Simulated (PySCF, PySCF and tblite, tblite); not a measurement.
# C₈H₁₃N: a path driven as ring inversion, and NMR exchange, part 4 of 4

PySCF and tblite. Atoms count from 0. The steps go on from the part before.

### Step 21. Shieldings, end: PBE0/def2-SVP

What the job is given:

```
{"job": {"kind": "nmr", "xc": "PBE0", "basis": "def2-SVP", "pop": false}, "charge": 0, "multiplicity": 1}
C      1.616851     0.984695     0.603691
C      1.064175     0.008613    -0.433148
C      0.744112    -1.362880     0.170622
C     -0.466576    -1.323557     1.099722
C     -1.691260    -0.786555     0.365679
C     -1.411819     0.601681    -0.200253
C     -0.197632     0.550735    -1.138820
C      0.050626     1.857423    -1.696585
N      0.240947     2.896916    -2.134176
H      2.526703     0.580181     1.042045
H      1.856268     1.936649     0.134321
H      0.907493     1.169690     1.405185
H      1.838303    -0.128060    -1.198828
H      1.617160    -1.726769     0.716033
H      0.543024    -2.068424    -0.640207
H     -0.252835    -0.692747     1.963869
H     -0.670510    -2.330011     1.470682
H     -1.952393    -1.465626    -0.450246
H     -2.543966    -0.739679     1.045739
H     -1.221029     1.304654     0.612329
H     -2.281100     0.964373    -0.754021
H     -0.435859    -0.119387    -1.976210
```

What it wrote:

```text
coarse grid: 17816 points
cycle   1  E = -366.5975138666  dE =  1.055e+00  |g| = 5.121e-01  |ddm| = 4.826e+00
cycle   2  E = -366.4801945580  dE =  1.173e-01  |g| = 9.045e-01  |ddm| = 1.380e+00
cycle   3  E = -366.6603747095  dE = -1.802e-01  |g| = 1.752e-01  |ddm| = 8.534e-01
cycle   4  E = -366.6672401229  dE = -6.865e-03  |g| = 4.835e-02  |ddm| = 1.970e-01
cycle   5  E = -366.6677601023  dE = -5.200e-04  |g| = 1.120e-02  |ddm| = 7.723e-02
cycle   6  E = -366.6677899259  dE = -2.982e-05  |g| = 2.605e-03  |ddm| = 2.037e-02
cycle   7  E = -366.6677915329  dE = -1.607e-06  |g| = 5.139e-04  |ddm| = 3.325e-03
final grid: 170496 points
cycle   8  E = -366.7234053300  dE = -6.851e-05  |g| = 9.184e-03  |ddm| = 6.079e-02
cycle   9  E = -366.7233967749  dE =  8.555e-06  |g| = 1.096e-02  |ddm| = 2.220e-02
cycle  10  E = -366.7234276644  dE = -3.089e-05  |g| = 1.190e-03  |ddm| = 1.330e-02
cycle  11  E = -366.7234279078  dE = -2.435e-07  |g| = 6.446e-04  |ddm| = 2.166e-03
cycle  12  E = -366.7234279939  dE = -8.606e-08  |g| = 1.485e-04  |ddm| = 5.837e-04
cycle  13  E = -366.7234279986  dE = -4.686e-09  |g| = 4.141e-05  |ddm| = 1.686e-04
cycle  14  E = -366.7234279990  dE = -4.022e-10  |g| = 6.660e-06  |ddm| = 5.318e-05
converged SCF energy = -366.7234279990

GIAO shielding tensors (ppm)
atom      isotropic    diamagn.    paramagn.     s11        s22        s33       span
  0 C      181.891     248.041     -66.150    165.157    184.457    196.059     30.901
  1 C      164.656     248.477     -83.821    161.383    164.846    167.739      6.356
  2 C      164.086     247.014     -82.928    157.854    162.010    172.393     14.539
  3 C      175.310     247.450     -72.140    168.149    174.790    182.991     14.842
  4 C      169.039     246.494     -77.456    166.460    168.454    172.202      5.742
  5 C      169.879     247.942     -78.064    163.418    164.262    181.956     18.537
  6 C      165.775     253.468     -87.694    156.850    167.379    173.094     16.243
  7 C       80.184     272.378    -192.195    -30.472    -22.178    293.201    323.673
  8 N       -0.948     328.927    -329.875   -152.374   -143.045    292.574    444.948
  9 H       31.135      30.715       0.420     26.580     28.387     38.439     11.859
 10 H       30.329      31.733      -1.404     24.986     29.456     36.546     11.560
 11 H       30.566      33.813      -3.247     26.414     30.620     34.665      8.251
 12 H       29.836      32.000      -2.165     26.544     26.848     36.114      9.570
 13 H       30.236      30.949      -0.713     25.692     28.303     36.713     11.021
 14 H       30.467      31.748      -1.281     26.395     28.304     36.703     10.308
 15 H       30.417      32.765      -2.347     26.643     29.200     35.409      8.766
 16 H       30.496      28.778       1.718     25.357     28.008     38.124     12.767
 17 H       30.802      30.779       0.023     26.819     28.609     36.979     10.160
 18 H       30.122      28.826       1.296     25.184     27.808     37.373     12.189
 19 H       30.247      33.556      -3.310     27.240     29.247     34.253      7.013
 20 H       30.140      29.755       0.385     24.861     28.864     36.696     11.836
 21 H       29.585      31.444      -1.859     25.468     28.529     34.757      9.290
```

Run time: 29 s. Hardware: 1 thread of Arm Neoverse V1, shared host; peak memory 0.92 GiB.

In short: HOMO -8.64 eV, LUMO 1.13 eV; dipole 4.11 D.

### Step 22. Single-point energy, saddle of leg 1: PBE0/def2-SVP

What the job is given:

```
{"job": {"kind": "sp", "xc": "PBE0", "basis": "def2-SVP", "pop": false}, "charge": 0, "multiplicity": 1}
C      2.374180     0.374617    -0.236989
C      0.948838    -0.167809    -0.286449
C      0.433334    -0.569015     1.092017
C     -0.809013    -1.433901     0.926802
C     -1.871562    -0.833871    -0.015648
C     -1.508682     0.437836    -0.815581
C     -0.022886     0.877450    -0.854424
C      0.103106     2.110169    -0.108961
N      0.169326     3.088770     0.479516
H      3.055757    -0.395074     0.118387
H      2.701937     0.692112    -1.225370
H      2.437230     1.227494     0.435629
H      0.928736    -1.046241    -0.941806
H      0.207435     0.329162     1.671237
H      1.194331    -1.133843     1.633935
H     -1.254194    -1.620221     1.905203
H     -0.491070    -2.401357     0.530462
H     -2.160701    -1.608736    -0.727631
H     -2.764269    -0.604415     0.567370
H     -2.086438     1.274525    -0.415313
H     -1.845990     0.294719    -1.843448
H      0.260593     1.107629    -1.888939
```

What it wrote:

```text
coarse grid: 17816 points
cycle   1  E = -366.5822776738  dE =  1.038e+00  |g| = 5.062e-01  |ddm| = 4.853e+00
cycle   2  E = -366.4699275144  dE =  1.124e-01  |g| = 8.874e-01  |ddm| = 1.327e+00
cycle   3  E = -366.6434040600  dE = -1.735e-01  |g| = 1.794e-01  |ddm| = 8.153e-01
cycle   4  E = -366.6507186163  dE = -7.315e-03  |g| = 4.368e-02  |ddm| = 2.102e-01
cycle   5  E = -366.6511419750  dE = -4.234e-04  |g| = 1.029e-02  |ddm| = 6.890e-02
cycle   6  E = -366.6511663758  dE = -2.440e-05  |g| = 2.798e-03  |ddm| = 1.847e-02
cycle   7  E = -366.6511682681  dE = -1.892e-06  |g| = 3.933e-04  |ddm| = 3.457e-03
final grid: 170496 points
cycle   8  E = -366.7060345802  dE = -5.708e-05  |g| = 8.875e-03  |ddm| = 5.983e-02
cycle   9  E = -366.7060288352  dE =  5.745e-06  |g| = 1.014e-02  |ddm| = 2.238e-02
cycle  10  E = -366.7060555782  dE = -2.674e-05  |g| = 7.978e-04  |ddm| = 1.290e-02
cycle  11  E = -366.7060557204  dE = -1.422e-07  |g| = 2.483e-04  |ddm| = 1.608e-03
cycle  12  E = -366.7060557301  dE = -9.673e-09  |g| = 1.472e-04  |ddm| = 3.133e-04
cycle  13  E = -366.7060557344  dE = -4.253e-09  |g| = 5.267e-05  |ddm| = 1.480e-04
cycle  14  E = -366.7060557350  dE = -6.133e-10  |g| = 4.327e-06  |ddm| = 5.368e-05
converged SCF energy = -366.7060557350
```

It took 15 s on 1 thread of Arm Neoverse V1, shared host; peak memory 0.71 GiB.

This run: HOMO -8.54 eV, LUMO 0.83 eV; dipole 3.89 D.

Single-point energy, minimum 1: PBE0/def2-SVP:

What the job is given:

```
{"job": {"kind": "sp", "xc": "PBE0", "basis": "def2-SVP", "pop": false}, "charge": 0, "multiplicity": 1}
C      2.325456     0.372799    -0.209654
C      0.904005    -0.179206    -0.275533
C      0.393226    -0.596958     1.101997
C     -0.912621    -1.393917     0.980170
C     -1.727250    -0.954762    -0.242417
C     -1.543759     0.536208    -0.497255
C     -0.080049     0.849532    -0.882686
C      0.220814     2.188685    -0.435990
N      0.420583     3.253041    -0.067944
H      3.014623    -0.405484     0.111101
H      2.645260     0.732217    -1.186065
H      2.387566     1.199122     0.495174
H      0.911433    -1.061604    -0.924511
H      0.237003     0.301733     1.702796
H      1.147798    -1.199782     1.609774
H     -1.503302    -1.253220     1.886802
H     -0.691497    -2.459581     0.897288
H     -1.412272    -1.510966    -1.127769
H     -2.784300    -1.171956    -0.081104
H     -1.810825     1.085575     0.408609
H     -2.210568     0.873056    -1.293061
H      0.030982     0.838852    -1.973751
```

What it wrote:

```text
coarse grid: 17816 points
cycle   1  E = -366.5906717265  dE =  1.050e+00  |g| = 5.079e-01  |ddm| = 4.996e+00
cycle   2  E = -366.4772333511  dE =  1.134e-01  |g| = 8.918e-01  |ddm| = 1.365e+00
cycle   3  E = -366.6522682267  dE = -1.750e-01  |g| = 1.792e-01  |ddm| = 8.279e-01
cycle   4  E = -366.6595575388  dE = -7.289e-03  |g| = 4.424e-02  |ddm| = 2.124e-01
cycle   5  E = -366.6599890168  dE = -4.315e-04  |g| = 1.103e-02  |ddm| = 7.150e-02
cycle   6  E = -366.6600174203  dE = -2.840e-05  |g| = 2.824e-03  |ddm| = 1.962e-02
cycle   7  E = -366.6600193386  dE = -1.918e-06  |g| = 4.339e-04  |ddm| = 3.553e-03
final grid: 170496 points
cycle   8  E = -366.7150108306  dE = -6.625e-05  |g| = 8.671e-03  |ddm| = 7.845e-02
cycle   9  E = -366.7150052275  dE =  5.603e-06  |g| = 9.927e-03  |ddm| = 2.260e-02
cycle  10  E = -366.7150308222  dE = -2.559e-05  |g| = 1.115e-03  |ddm| = 1.279e-02
cycle  11  E = -366.7150310396  dE = -2.174e-07  |g| = 5.902e-04  |ddm| = 2.047e-03
cycle  12  E = -366.7150311102  dE = -7.064e-08  |g| = 1.598e-04  |ddm| = 5.294e-04
cycle  13  E = -366.7150311157  dE = -5.478e-09  |g| = 4.051e-05  |ddm| = 1.746e-04
cycle  14  E = -366.7150311161  dE = -3.907e-10  |g| = 4.798e-06  |ddm| = 5.303e-05
converged SCF energy = -366.7150311161
```

Wall time 15 s (1 thread of Arm Neoverse V1, shared host); peak memory 0.69 GiB.

Key values: HOMO -8.64 eV, LUMO 0.88 eV; dipole 3.98 D.

### Step 23. Single-point energy, saddle of leg 2: PBE0/def2-SVP

What the job is given:

```
{"job": {"kind": "sp", "xc": "PBE0", "basis": "def2-SVP", "pop": false}, "charge": 0, "multiplicity": 1}
C      2.338283     0.340923    -0.329661
C      0.903708    -0.181171    -0.332345
C      0.490839    -0.661056     1.059480
C     -0.964190    -1.166656     1.102112
C     -1.675521    -0.993407    -0.238150
C     -1.554787     0.445690    -0.728030
C     -0.077879     0.907007    -0.812441
C      0.080349     2.100157    -0.014841
N      0.174705     3.042639     0.626379
H      3.023857    -0.446689    -0.024721
H      2.627165     0.680191    -1.322878
H      2.443979     1.174908     0.361233
H      0.848988    -1.018570    -1.035051
H      0.614908     0.170583     1.756446
H      1.173088    -1.452394     1.374848
H     -1.518765    -0.614371     1.862931
H     -0.989629    -2.220689     1.383228
H     -1.258460    -1.678428    -0.978436
H     -2.732027    -1.243729    -0.123524
H     -2.095847     1.095703    -0.035480
H     -2.028927     0.544337    -1.706070
H      0.176164     1.175023    -1.845029
```

What it wrote:

```text
coarse grid: 17816 points
cycle   1  E = -366.5894570469  dE =  1.046e+00  |g| = 5.071e-01  |ddm| = 4.959e+00
cycle   2  E = -366.4781649675  dE =  1.113e-01  |g| = 8.852e-01  |ddm| = 1.336e+00
cycle   3  E = -366.6507915078  dE = -1.726e-01  |g| = 1.807e-01  |ddm| = 8.118e-01
cycle   4  E = -366.6581985422  dE = -7.407e-03  |g| = 4.409e-02  |ddm| = 2.159e-01
cycle   5  E = -366.6586267751  dE = -4.282e-04  |g| = 1.059e-02  |ddm| = 7.028e-02
cycle   6  E = -366.6586525486  dE = -2.577e-05  |g| = 2.849e-03  |ddm| = 1.897e-02
cycle   7  E = -366.6586545134  dE = -1.965e-06  |g| = 4.006e-04  |ddm| = 3.551e-03
final grid: 170496 points
cycle   8  E = -366.7139626915  dE = -5.929e-05  |g| = 9.157e-03  |ddm| = 7.628e-02
cycle   9  E = -366.7139553754  dE =  7.316e-06  |g| = 1.068e-02  |ddm| = 2.423e-02
cycle  10  E = -366.7139849317  dE = -2.956e-05  |g| = 1.113e-03  |ddm| = 1.414e-02
cycle  11  E = -366.7139851462  dE = -2.144e-07  |g| = 5.822e-04  |ddm| = 1.885e-03
cycle  12  E = -366.7139852155  dE = -6.936e-08  |g| = 1.470e-04  |ddm| = 5.101e-04
cycle  13  E = -366.7139852202  dE = -4.694e-09  |g| = 3.552e-05  |ddm| = 1.665e-04
cycle  14  E = -366.7139852205  dE = -3.013e-10  |g| = 4.513e-06  |ddm| = 4.925e-05
converged SCF energy = -366.7139852205
```

Run time: 15 s. Hardware: 1 thread of Arm Neoverse V1, shared host; peak memory 0.69 GiB.

Key values: HOMO -8.58 eV, LUMO 0.82 eV; dipole 3.94 D.

Single-point energy, minimum 2: PBE0/def2-SVP:

What the job is given:

```
{"job": {"kind": "sp", "xc": "PBE0", "basis": "def2-SVP", "pop": false}, "charge": 0, "multiplicity": 1}
C      2.342600     0.385977    -0.373641
C      0.921847    -0.170093    -0.396989
C      0.561610    -0.822734     0.946058
C     -0.953007    -0.848528     1.187661
C     -1.703255    -0.953489    -0.135196
C     -1.505568     0.324671    -0.956547
C     -0.101521     0.928431    -0.736679
C     -0.140358     1.917782     0.314039
N     -0.179727     2.712552     1.135848
H      3.048187    -0.398582    -0.109166
H      2.620531     0.782021    -1.348891
H      2.426861     1.186536     0.359064
H      0.857628    -0.920823    -1.192197
H      1.043374    -0.271865     1.756120
H      0.958639    -1.839876     0.957953
H     -1.264533     0.065754     1.696770
H     -1.208925    -1.688728     1.834902
H     -1.334108    -1.819614    -0.688418
H     -2.768076    -1.108699     0.044687
H     -2.257261     1.065243    -0.673575
H     -1.641662     0.105891    -2.017324
H      0.217369     1.452382    -1.646372
```

What it wrote:

```text
coarse grid: 17816 points
cycle   1  E = -366.5912973832  dE =  1.052e+00  |g| = 5.061e-01  |ddm| = 4.955e+00
cycle   2  E = -366.4819783158  dE =  1.093e-01  |g| = 8.790e-01  |ddm| = 1.346e+00
cycle   3  E = -366.6524346759  dE = -1.705e-01  |g| = 1.824e-01  |ddm| = 8.130e-01
cycle   4  E = -366.6599480051  dE = -7.513e-03  |g| = 4.450e-02  |ddm| = 2.212e-01
cycle   5  E = -366.6603824599  dE = -4.345e-04  |g| = 1.032e-02  |ddm| = 7.409e-02
cycle   6  E = -366.6604064289  dE = -2.397e-05  |g| = 2.910e-03  |ddm| = 1.945e-02
cycle   7  E = -366.6604084854  dE = -2.056e-06  |g| = 3.634e-04  |ddm| = 3.632e-03
final grid: 170496 points
cycle   8  E = -366.7154900744  dE = -8.189e-05  |g| = 8.957e-03  |ddm| = 9.298e-02
cycle   9  E = -366.7154835487  dE =  6.526e-06  |g| = 1.039e-02  |ddm| = 2.352e-02
cycle  10  E = -366.7155114340  dE = -2.789e-05  |g| = 1.183e-03  |ddm| = 1.435e-02
cycle  11  E = -366.7155116572  dE = -2.232e-07  |g| = 6.675e-04  |ddm| = 2.069e-03
cycle  12  E = -366.7155117488  dE = -9.167e-08  |g| = 1.603e-04  |ddm| = 5.748e-04
cycle  13  E = -366.7155117544  dE = -5.543e-09  |g| = 4.097e-05  |ddm| = 1.882e-04
cycle  14  E = -366.7155117548  dE = -4.054e-10  |g| = 4.478e-06  |ddm| = 5.897e-05
converged SCF energy = -366.7155117548
```

It took 15 s on 1 thread of Arm Neoverse V1, shared host; peak memory 0.72 GiB.

In short: HOMO -8.53 eV, LUMO 0.85 eV; dipole 3.81 D.

### Step 24. Single-point energy, minimum 4: PBE0/def2-SVP

What the job is given:

```
{"job": {"kind": "sp", "xc": "PBE0", "basis": "def2-SVP", "pop": false}, "charge": 0, "multiplicity": 1}
C      1.667965     0.855848     0.623779
C      1.081670    -0.011770    -0.490151
C      0.671023    -1.388479     0.036256
C     -0.458116    -1.311731     1.068949
C     -1.502873    -0.250407     0.696221
C     -1.477498     0.028893    -0.800537
C     -0.126618     0.649714    -1.210462
C     -0.186387     2.071505    -0.967145
N     -0.276733     3.197735    -0.789292
H      2.479339     0.321436     1.114338
H      2.067393     1.782659     0.217503
H      0.922714     1.110452     1.371544
H      1.874059    -0.159361    -1.233681
H      1.539781    -1.875140     0.483549
H      0.356102    -2.005982    -0.807826
H     -0.044869    -1.087629     2.052911
H     -0.931984    -2.293127     1.134601
H     -2.498230    -0.586149     0.991591
H     -1.307396     0.684427     1.225564
H     -2.283966     0.715321    -1.068933
H     -1.635981    -0.899378    -1.352198
H     -0.007904     0.528813    -2.294885
```

What it wrote:

```text
coarse grid: 17816 points
cycle   1  E = -366.5857119470  dE =  1.051e+00  |g| = 5.133e-01  |ddm| = 4.965e+00
cycle   2  E = -366.4672178622  dE =  1.185e-01  |g| = 9.057e-01  |ddm| = 1.385e+00
cycle   3  E = -366.6487856989  dE = -1.816e-01  |g| = 1.771e-01  |ddm| = 8.413e-01
cycle   4  E = -366.6557550064  dE = -6.969e-03  |g| = 4.926e-02  |ddm| = 2.116e-01
cycle   5  E = -366.6562931988  dE = -5.382e-04  |g| = 1.019e-02  |ddm| = 8.037e-02
cycle   6  E = -366.6563169993  dE = -2.380e-05  |g| = 2.766e-03  |ddm| = 1.988e-02
cycle   7  E = -366.6563188399  dE = -1.841e-06  |g| = 4.632e-04  |ddm| = 3.690e-03
final grid: 170496 points
cycle   8  E = -366.7116008230  dE = -7.060e-05  |g| = 9.308e-03  |ddm| = 7.497e-02
cycle   9  E = -366.7115919671  dE =  8.856e-06  |g| = 1.113e-02  |ddm| = 2.356e-02
cycle  10  E = -366.7116237427  dE = -3.178e-05  |g| = 1.033e-03  |ddm| = 1.441e-02
cycle  11  E = -366.7116239338  dE = -1.911e-07  |g| = 5.267e-04  |ddm| = 2.160e-03
cycle  12  E = -366.7116239887  dE = -5.490e-08  |g| = 1.655e-04  |ddm| = 5.038e-04
cycle  13  E = -366.7116239945  dE = -5.797e-09  |g| = 4.438e-05  |ddm| = 1.710e-04
cycle  14  E = -366.7116239950  dE = -4.644e-10  |g| = 6.260e-06  |ddm| = 5.683e-05
converged SCF energy = -366.7116239950
```

Wall time 15 s (1 thread of Arm Neoverse V1, shared host); peak memory 0.69 GiB.

This run: HOMO -8.52 eV, LUMO 0.89 eV; dipole 3.95 D.

### Step 25. Second level: PBE0/def2-SVP + D3(BJ)

What the job is given:

```
{"job": {"smiles": "C[C@H]1CCCC[C@H]1C#N", "charge": 0, "mult": 1, "motion": "ring", "what": "6-membered ring", "atoms": [1, 2, 3, 4, 5, 6], "ring": [1, 2, 3, 4, 5, 6], "study": "path", "level": {"kind": "nmr", "xc": "PBE0", "basis": "def2-SVP", "wide": true}, "fields": [80, 400, 700], "first": 3, "seed": 87, "kind": "pathvar"}, "charge": 0, "multiplicity": 1}
C      2.357905     0.505228    -0.157268
C      0.993750    -0.156623    -0.331183
C      0.495222    -0.757242     0.983692
C     -0.859731    -1.434442     0.797032
C     -1.887308    -0.438439     0.268193
C     -1.412429     0.170864    -1.047495
C     -0.044986     0.848110    -0.867189
C     -0.176610     1.971563     0.030016
N     -0.293189     2.862274     0.738002
H      3.088024    -0.221480     0.192021
H      2.710953     0.919221    -1.100086
H      2.300050     1.311880     0.570953
H      1.082724    -0.960455    -1.072068
H      0.406807     0.036527     1.729508
H      1.224693    -1.482418     1.350846
H     -1.200008    -1.847145     1.748368
H     -0.758148    -2.262496     0.090428
H     -2.847417    -0.935709     0.116630
H     -2.032786     0.357839     1.001994
H     -2.140777     0.901134    -1.407537
H     -1.315645    -0.612355    -1.803500
H      0.298493     1.243550    -1.832208
```

What it wrote:

```text
stationary points (kcal/mol above the start)
  n  kind          group   xTB      DFT    lowest mode
  0  minimum      C1       0.00     0.00      99.9
  1  saddle       C1      10.91    12.74    -212.8
  2  intermediate C1       5.55     7.00      52.0
  3  saddle       C1       6.20     7.60     -67.9
  4  intermediate C1       4.87     6.44     100.1
  5  intermediate C1       7.18     8.77      57.1
  6  saddle       C1      11.96    12.67    -190.0
  7  minimum      C1       1.62     1.61     100.4

GFN2-xTB energies: T/K, barrier G, reaction G (kcal/mol), k forward, k back (1/s)
 150.00    12.02     1.72   9.31e-06    0.00301
 200.00    12.03     1.72      0.283       21.5
 250.00    12.06     1.72        137   4.33e+03
 298.15    12.11     1.72   7.26e+03   1.31e+05
 350.00    12.18     1.71   1.52e+05   1.78e+06
 400.00    12.27     1.71   1.34e+06   1.15e+07
 500.00    12.49     1.71   2.74e+07   1.52e+08

BP86/pcSseg-1 + D3(BJ) energies: T/K, barrier G, reaction G (kcal/mol), k forward, k back (1/s)
 150.00    12.18     1.69   2.98e-06   0.000851
 200.00    12.20     1.68      0.104       7.16
 250.00    12.24     1.68       55.5   1.63e+03
 298.15    12.29     1.68   3.21e+03   5.45e+04
 350.00    12.37     1.68   7.25e+04   8.06e+05
 400.00    12.46     1.67   6.78e+05   5.56e+06
 500.00    12.69     1.67   1.53e+07   8.22e+07

PBE0/def2-SVP + D3(BJ) energies: T/K, barrier G, reaction G (kcal/mol), k forward, k back (1/s)
 150.00    12.73     1.72   4.77e-07   0.000152
 200.00    12.74     1.72     0.0263       1.97
 250.00    12.77     1.71       18.5        583
 298.15    12.82     1.71   1.28e+03    2.3e+04
 350.00    12.89     1.71   3.31e+04   3.86e+05
 400.00    12.97     1.71   3.42e+05   2.92e+06
 500.00    13.20     1.70   8.87e+06   4.92e+07
```

Barriers by level (kcal/mol; entropies in cal/(mol K)). Zero-point and thermal terms come from xTB in every row. ΔG‡ leaves symmetry out; the rate counts one path and all 3 saddles; effective ΔG‡, where given, is the barrier that would give that rate by Eyring's equation alone:

| level | ΔE‡ | with zero-point | ΔH‡ | ΔS‡ | ΔG‡ (298 K) | ΔE of reaction | k at 298 K (1/s) | effective ΔG‡ |
| --- | --- | --- | --- | --- | --- | --- | --- | --- |
| GFN2-xTB | 11.96 | 12.09 | 11.89 | -0.7 | 12.11 | 1.62 | 7.3e+03 | 12.19 |
| BP86/pcSseg-1 + D3(BJ) | 12.24 | 12.23 | 12.01 | -1.0 | 12.29 | 1.58 | 3.2e+03 | 12.67 |
| PBE0/def2-SVP + D3(BJ) | 12.67 | 12.80 | 12.60 | -0.7 | 12.82 | 1.61 | 1.3e+03 | 13.21 |

### Step 26. Summary of results

This closing draws on all 4 parts.

| quantity | value |
| --- | --- |
| barrier (BP86/pcSseg-1 + D3(BJ)) | ΔE‡ 12.2, ΔG‡(298 K) 12.3 kcal/mol |
| barrier (GFN2-xTB) | ΔE‡ 12.0 kcal/mol |
| rate at 298 K | 3.2e+03 s⁻¹ |
| end of the path | 1.6 kcal/mol from the start |

In words: DFT puts the top 12.2 kcal/mol above the start (xTB: 12.0); the rate from the DFT barrier is 3.2e+03 s⁻¹ at 298 K. An error of 1.4 kcal/mol changes that rate tenfold. Low legs of the path were not refined. PBE0/def2-SVP + D3(BJ) moves the barrier from 12.2 to 12.7 kcal/mol.
